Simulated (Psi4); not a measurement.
**GeH2I (SMILES [GeH2][I]): UM06-2X/def2-TZVP (core potential, ints tolerance 1e-08, sweep point 4)**

Aim: the vertical ionisation energy of GeH2I at UM06-2X/def2-TZVP (core potential, ints tolerance 1e-08, sweep point 4), from 2 runs. 

Program for the calculation: Psi4 1.11.

4 further runs of the same task are left out: 4 set aside as unsound or not needed.

### Step 1. The structure to begin with

GeH2I has 4 atoms, charge 0, and is taken as a doublet. As SMILES, `[GeH2][I]`. The shape is that of a PBE0-D4/def2-TZVP optimisation.

Bond lengths: Ge1–I2 2.509 Å, Ge1–H3 1.546 Å, Ge1–H4 1.546 Å. Angles: I2–Ge1–H3 107.7°, I2–Ge1–H4 107.7°, H3–Ge1–H4 111.0°.

### Step 2. A single-point energy at UM06-2X/def2-TZVP (core potential, ints tolerance 1e-08, sweep point 4)

geh2i.dat reads:

```
memory 1.6 GB

molecule molecule1 {
  0 2
  Ge    -0.030800    -0.331300    -0.438800
  I      1.489500    -0.164100     1.550100
  H     -1.466600    -0.566900     0.084900
  H      0.063500     1.001900    -1.216500
  symmetry c1
}

set {
  reference            uks
  puream               true
  scf_type             direct
  dft_radial_points    99
  dft_spherical_points 590
  ints_tolerance       1e-08
  maxiter              150
}

energy("m06-2x/def2-TZVP")
print_variables()
```

The run is started by

```bash
$ psi4 geh2i.dat geh2i.out -n 1
```

geh2i.out:

```text
[...]
    !!!  WARNING: ECP capability is in beta. Please check occupations closely.  !!!
[...]
  Running in c1 symmetry.
[...]
  Nuclear repulsion =  198.800056271228357
[...]
  Multiplicity = 2
[...]
  Nalpha       = 30
  Nbeta        = 29
[...]
    Number of basis functions: 110
[...]
   @DF-UKS iter   1: -2374.14676717354132   -4.41113e+00   2.77679e-02 ADIIS/DIIS
[...]
   @UKS iter  13: -2375.83200004248874   -1.92349e-08   3.06033e-07 DIIS
[...]
   @S^2 Observed:                7.530761492E-01
[...]
    Orbital Energies [Eh]
    ---------------------
    Alpha Occupied:
       1A   -401.053484     2A    -50.563675     3A    -45.088674
       4A    -45.086960     5A    -45.085853     6A     -7.100354
       7A     -6.530999     8A     -5.091636     9A     -5.085067
      10A     -5.083972    11A     -4.696748    12A     -4.693166
      13A     -4.689840    14A     -2.060361    15A     -2.057837
      16A     -2.056882    17A     -2.051179    18A     -2.051149
      19A     -1.432539    20A     -1.431696    21A     -1.428363
      22A     -1.427980    23A     -1.425760    24A     -0.790290
      25A     -0.614863    26A     -0.430841    27A     -0.395648
      28A     -0.346557    29A     -0.324793    30A     -0.273813
    Alpha Virtual:
[...]
  @UKS Final Energy: -2375.83200004248874
   => Energetics <=
    Nuclear Repulsion Energy =            198.8000562712283568
    One-Electron Energy =               -3810.5137891802523882
    Two-Electron Energy =                1284.2229447411889396
    DFT Exchange-Correlation Energy =     -48.3412118746536024
    Empirical Dispersion Energy =           0.0000000000000000
    VV10 Nonlocal Energy =                  0.0000000000000000
    Total Energy =                      -2375.8320000424891987
[...]
 Multipole Moments:
 ------------------------------------------------------------------------------------
     Multipole            Electronic (a.u.)      Nuclear  (a.u.)        Total (a.u.)
 ------------------------------------------------------------------------------------
 L = 1.  Multiply by 2.5417464519 to convert [e a0] to [Debye]
 Dipole X            :         35.6633172          -36.0157311           -0.3524138
 Dipole Y            :          2.2440293           -2.2977403           -0.0537109
 Dipole Z            :         44.6327413          -45.1118433           -0.4791020
 Magnitude           :                                                    0.5971760
[...]
```

Wall time 39 s (1 thread of Intel Xeon Platinum 8488C (Sapphire Rapids), shared host); peak memory 0.94 GiB.

### Step 3. The singlet cation, same level

job.inp reads:

```
memory 1600 mb

molecule m {
  1 1
  Ge    -0.030800    -0.331300    -0.438800
  I      1.489500    -0.164100     1.550100
  H     -1.466600    -0.566900     0.084900
  H      0.063500     1.001900    -1.216500
  units angstrom
  symmetry c1
}

set globals {
  basis def2-TZVP
  puream true
  scf_type direct
  dft_radial_points 99
  dft_spherical_points 590
  ints_tolerance 1e-08
  maxiter 60
}

energy('m06-2x')
```

The run is started by

```bash
$ psi4 -i job.inp -o job.out -n 1
```

job.out:

```text
[...]
    !!!  WARNING: ECP capability is in beta. Please check occupations closely.  !!!
[...]
  Running in c1 symmetry.
[...]
  Nuclear repulsion =  198.800056271228357
[...]
  Multiplicity = 1
[...]
  Nalpha       = 29
  Nbeta        = 29
[...]
    Number of basis functions: 110
[...]
   @DF-RKS iter   1: -2373.97522160785229   -4.23959e+00   2.71608e-02 ADIIS/DIIS
[...]
   @RKS iter  12: -2375.51438240918969   -1.22600e-08   1.77776e-07 DIIS
[...]
    Orbital Energies [Eh]
    ---------------------
    Doubly Occupied:
       1A   -401.322807     2A    -50.831511     3A    -45.357233
       4A    -45.354500     5A    -45.353490     6A     -7.329251
       7A     -6.797464     8A     -5.322063     9A     -5.314103
      10A     -5.310364    11A     -4.966236    12A     -4.957959
      13A     -4.954845    14A     -2.289781    15A     -2.287939
      16A     -2.284541    17A     -2.277687    18A     -2.277463
      19A     -1.702249    20A     -1.700759    21A     -1.697459
      22A     -1.690634    23A     -1.689432    24A     -1.005693
      25A     -0.833421    26A     -0.651672    27A     -0.607555
      28A     -0.547329    29A     -0.532604
[...]
  @RKS Final Energy: -2375.51438240918969
   => Energetics <=
    Nuclear Repulsion Energy =            198.8000562712283568
    One-Electron Energy =               -3796.0083524314422903
    Two-Electron Energy =                1269.8915214166988790
    DFT Exchange-Correlation Energy =     -48.1976076656745818
    Empirical Dispersion Energy =           0.0000000000000000
    VV10 Nonlocal Energy =                  0.0000000000000000
    Total Energy =                      -2375.5143824091901479
[...]
 Multipole Moments:
 ------------------------------------------------------------------------------------
     Multipole            Electronic (a.u.)      Nuclear  (a.u.)        Total (a.u.)
 ------------------------------------------------------------------------------------
 L = 1.  Multiply by 2.5417464519 to convert [e a0] to [Debye]
 Dipole X            :         34.8890183          -36.0157311           -1.1267128
 Dipole Y            :          2.0955770           -2.2977403           -0.2021633
 Dipole Z            :         43.5435259          -45.1118433           -1.5683174
 Magnitude           :                                                    1.9416414
[...]
```

Wall time 26 s (1 thread of Intel Xeon Platinum 8488C (Sapphire Rapids), shared host); peak memory 0.94 GiB.

### Step 4. Results

At UM06-2X/def2-TZVP (core potential, ints tolerance 1e-08, sweep point 4):

| quantity | value |
| --- | --- |
| doublet GeH2I: total energy | -2375.83200 Eh |
| doublet GeH2I: dipole moment | 1.52 D |
| doublet GeH2I: HOMO energy (highest over α and β) | -7.45 eV |
| doublet GeH2I: LUMO energy (lowest over α and β) | -2.79 eV |
| doublet GeH2I: ⟨S²⟩ | 0.753 |
| singlet cation: total energy | -2375.51438 Eh |
| singlet cation: HOMO energy | -14.49 eV |
| singlet cation: LUMO energy | -9.69 eV |
| singlet cation: HOMO–LUMO gap | 4.80 eV |
| vertical ionisation energy (to the singlet cation) | 8.643 eV |

What this shows: The vertical ionisation energy comes to 8.64 eV (199 kcal/mol). Only the singlet of the ionised species was computed; a triplet could lie lower.
